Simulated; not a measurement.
# SnI2: how the settings move a single-point run

How sensitive is a single-point run of SnI2 to its settings? A reference run comes first, then one run with altered input. The cell is built on a prototype (3R-MoS2 type) and needn't be the phase found in nature.

Program: an electronic-structure code. Level of theory: reference: DFT, HSE06, plane waves, PAW. These are calculated values, not measurements.

1 further run of the same task is left out (it didn't finish).

## (1) Starting point

The structure is trigonal, space group R3m (No. 160). Conventional cell: a = 4.313 Å, b = 4.313 Å, c = 22.296 Å, α = 90.00°, β = 90.00°, γ = 120.00°. Around Sn (site symmetry 3m) lie 6 I at 3.21 Å. I (site symmetry 3m) is surrounded by 3 Sn at 3.21 Å.

Structure file:

```cif
data_structure
_symmetry_space_group_name_H-M 'P 1'
_symmetry_Int_Tables_number 1
_cell_length_a 7.8381
_cell_length_b 7.8381
_cell_length_c 7.8381
_cell_angle_alpha 31.943
_cell_angle_beta 31.943
_cell_angle_gamma 31.943
_cell_volume 119.75
loop_
_atom_site_label
_atom_site_type_symbol
_atom_site_fract_x
_atom_site_fract_y
_atom_site_fract_z
_atom_site_occupancy
Sn1 Sn 0.00000 0.00000 0.00000 1
I1 I 0.42433 0.42433 0.42433 1
I2 I 0.24234 0.24234 0.24234 1
```

## (2) Reference

input.yaml

```yaml
crystal:
  lattice:
    - [2.156710755, 1.245177535, 7.4319332263]
    - [-2.156710755, 1.245177535, 7.4319332263]
    - [0.0, -2.4903550699, 7.4319332263]
  atoms:
    - { symbol: Sn, position: [-3.4434e-06, -3.4434e-06, -3.4434e-06] }
    - { symbol: I, position: [0.4243339606, 0.4243339606, 0.4243339606] }
    - { symbol: I, position: [0.2423361495, 0.2423361495, 0.2423361495] }
kpoints:
  mp_grid: { grid: [4, 4, 4] }
hamiltonian:
  xc: hse06
scf:
  occupations: { method: fixed }
  n_extra_bands: 4
output:
  forces: true
  stress: true
  eigenvalues: true
```

Run with:

```console
$ dft run input.yaml --threads 4 --pin off --max-ram 3686MiB --backend cpu --events-out ev --progress --plain --runs-dir out
```

Log, shortened:

```text
Warning: output.stress: scf.convergence.dr2_threshold = 1e-7 eV (the SCF's general default) is looser than the 3e-10 eV advised for a printed stress (1e-10 eV for each atom of the cell: 3). What an SCF threshold leaves in a stress goes as its square root, and in the free energy as the [...]
Warning: output.stress: scf.exx.energy_threshold = 1e-6 eV is looser than the 3e-8 eV advised for a stress under a hybrid functional (1e-8 eV for each atom of the cell: 3). Every SCF of the exchange loop can meet its threshold on dr2 while the loop round them stops early: no threshold on [...]
Warning: RAYON_NUM_THREADS=4 ignored (pool sized by the plan → 4); use --threads N
[...]
scf.n_extra_bands = 4 over 24 filled bands (N_el = 48.0): the run solves 28 bands
[...]
Pseudopotentials: kind: paw
Pseudopotential: Sn, paw, valence charge 14, recommended cutoff 420 eV (normal), Sn.paw
Pseudopotential: I, paw, valence charge 17, recommended cutoff 420 eV (normal), I.paw
Functional definition: HSE06
[...]
davidson cushion auto → on  (no smearing: the cushion is to keep the highest requested band from converging to the state above it; pin scf.eigensolver.cushion to override)
Crystal: 3 atoms, lattice volume = 119.750 Å³
Basis set: ecut = 420 eV, 2311 PW (Γ), FFT grids on a1−a3, a2−a3, a3, exchange–correlation on 60×60×108 points (8 copies of the dense FFT grid, shifted against one another)
Bands: 28, of which v1, the nominal top of the filled ones, is band 24 counted from 1 (23 counted from 0)
Symmetry: 6 space group operations
Space group: R3m (ITA 160), of the structure as read, at distance tolerance 4.9e-5 Å
k-points: 13 of 64 (time reversal used)
[...]
SCF iter   1: F=—  HF=-21051.320845 eV  |F-HF|=—  |Δ(HF+E_count)|=         —  Δρ=1.36e-3  dr2=4.46e-3  ethr=1.77e-3  ⟨swp⟩=9.5  Hψ=1502  notcnv=0
[...]
SCF 1 stopped early in 3 iterations: F = -21051.322577 eV  dr2 = 2.23e-4
[...]
Frozen-core exchange: fock
[...]
SCF 2 stopped early in 7 iterations: F = -21064.692798 eV  dr2 = 5.81e-7
[...]
hybrid outer 1: dexx = +8.180e-3 eV, tail = 6.04e-5 eV
[...]
Frozen-core exchange: fock
[...]
hybrid outer 2: dexx = +6.542e-7 eV, tail = 1.63e-8 eV, Δε = 3.41e-3 eV (about 9.56e-5 eV left of the loop's levels), ΔF = 6.44e-3 eV/Å (tail 1.15e-3)
[...]
Frozen-core exchange: fock
[...]
SCF iter   2: F=-21064.692444 eV  HF=-21064.692444 eV  |F-HF|=7.28e-12  |Δ(HF+E_count)|=  5.46e-11  Δρ=2.68e-7  dr2=1.46e-10  ethr=1.14e-12  ⟨swp⟩=4.0  Hψ=1284  notcnv=0
[...]
hybrid outer 3: dexx = +3.101e-10 eV, tail = 3.20e-10 eV, Δε = 3.18e-5 eV (about 6.40e-6 eV left of the loop's levels), ΔF = 2.65e-4 eV/Å (tail 2.48e-4)
hybrid SCF converged: 3 outer / 15 inner (+3 warm-up), last move |dexx| = 3.10e-10 eV, tail = 3.20e-10 eV
Stability not checked: this state was not tested for a lower state beside it, because the functional holds exact exchange (a hybrid, or Hartree-Fock), whose exchange loop this test does not read (fock_operator; see scf.lower_state_search)
Free energy (F): -21064.692444 eV
Frozen-core exchange: fock
[...]
E sigma→0 (E₀):  -21064.692444 eV
Fermi energy:    5.289510 eV
[...]
--- Forces (eV/Å), atoms counted from 1 ---
  atom   1  Sn     0.00000000    -0.00000000    -0.00174235
  atom   2  I     -0.00000000    -0.00000000    -0.12773748
  atom   3  I      0.00000000     0.00000000     0.12949069
[...]
--- Stress (GPa, compression-positive) ---
        0.886660       0.000000       0.000000
        0.000000       0.886660      -0.000000
        0.000000      -0.000000       0.313683
  P = ⅓ Tr σ = 0.6957 GPa (6.957 kbar)
--- Band table (eV; the first three rows and the last of 13) ---
[...]
```

It took 68 s on 4 threads of Arm Neoverse N1, shared host; peak memory 1.9 GiB.

## (3) Variant: xc r2scan

input.yaml: that of step 2 with these lines changed.

```diff
@@ -12,3 +12,3 @@
 hamiltonian:
-  xc: hse06
+  xc: r2scan
 scf:
```

Run with:

```console
$ dft run input.yaml --threads 4 --pin off --max-ram 3686MiB --backend cpu --events-out ev --progress --plain --runs-dir out
```

Log, shortened:

```text
Warning: RAYON_NUM_THREADS=4 ignored (pool sized by the plan → 4); use --threads N
[...]
scf.n_extra_bands = 4 over 24 filled bands (N_el = 48.0): the run solves 28 bands
[...]
[... 1 set-up line as earlier in the session ...]
Pseudopotential: Sn, paw, valence charge 14, recommended cutoff 500 eV (meta_gga), Sn.paw
Pseudopotential: I, paw, valence charge 17, recommended cutoff 500 eV (meta_gga), I.paw
Functional definition: r2SCAN
[...]
Crystal: 3 atoms, lattice volume = 119.750 Å³
Basis set: ecut = 500 eV, 3051 PW (Γ), FFT grids on a1−a3, a2−a3, a3, exchange–correlation on 128×128×240 points (64 copies of the dense FFT grid, shifted against one another)
Bands: 28, of which v1, the nominal top of the filled ones, is band 24 counted from 1 (23 counted from 0)
[... 2 set-up lines as earlier in the session ...]
k-points: 13 of 64 (time reversal used)
[...]
SCF iter   1: F=—  HF=-21095.980183 eV  |F-HF|=—  |Δ(HF+E_count)|=         —  Δρ=2.88e-3  dr2=1.07e-2  dr2_τ=1.71e-3  ethr=1.77e-3  ⟨swp⟩=5.1  Hψ=1372  notcnv=0  defer=21
[...]
SCF iter   7: F=-21095.991831 eV  HF=-21095.991831 eV  |F-HF|=5.11e-9  |Δ(HF+E_count)|=   1.92e-7  Δρ=4.07e-6  dr2=2.76e-8  dr2_τ=6.27e-10  ethr=2.08e-10  ⟨swp⟩=10.1  Hψ=2021  notcnv=0
[...]
SCF converged after 7 iterations
Free energy (F): -21095.991831 eV
[...]
E sigma→0 (E₀):  -21095.991831 eV
Fermi energy:    5.530576 eV
[...]
--- Forces (eV/Å), atoms counted from 1 ---
  atom   1  Sn     0.00000000    -0.00000000    -0.00092043
  atom   2  I     -0.00000000    -0.00000000    -0.03658553
  atom   3  I      0.00000000     0.00000000     0.03751312
[...]
--- Stress (GPa, compression-positive) ---
        0.833648       0.000000       0.000000
        0.000000       0.833648      -0.000000
        0.000000      -0.000000       0.556537
  P = ⅓ Tr σ = 0.7413 GPa (7.413 kbar)
--- Band table (eV; the first three rows and the last of 13) ---
[...]
```

It took 6.7 s on 4 threads of Arm Neoverse N1, shared host; peak memory 0.59 GiB.

After a change of functional the difference of the totals has no physical meaning; the gap on the mesh goes from 2.27 to 1.92 eV and the largest force goes from 0.13 to 0.04 eV/Å. Cost: 7 SCF cycles against 18, 6.7 s against 68 s.

## (4) Comparison

| run | ending | energy change | pressure (GPa) | gap (eV) | force (eV/Å) | cycles | time |
| --- | --- | --- | --- | --- | --- | --- | --- |
| reference | converged | - | 0.7 | 2.27 | 0.13 | 18 | 68 s |
| 1: xc r2scan | converged | not comparable | 0.7 | 1.92 | 0.04 | 7 | 6.7 s |

Residual by cycle in the longest SCF loop of each run; runs are numbered as in the table. The quantity is the density residual dr2, in eV.

| cycle | reference | run 1 |
| --- | --- | --- |
| 1 | 0.0442 | 0.0107 |
| 2 | 0.0263 | 0.00305 |
| 3 | 0.00227 | 1.8e-4 |
| 4 | 7.2e-4 | 2.9e-5 |
| 5 | 3.0e-5 | 3.3e-6 |
| 6 | 9.2e-6 | 3.3e-7 |
| 7 | 5.8e-7 | 2.8e-8 |

What this shows: Total energies don't compare across a change of functional; the gap on the mesh goes from 2.27 to 1.92 eV and the largest force goes from 0.13 to 0.04 eV/Å. Cost: 7 SCF cycles against 18, 6.7 s against 68 s. The gap of the reference lacks spin-orbit coupling, though the cell holds I.
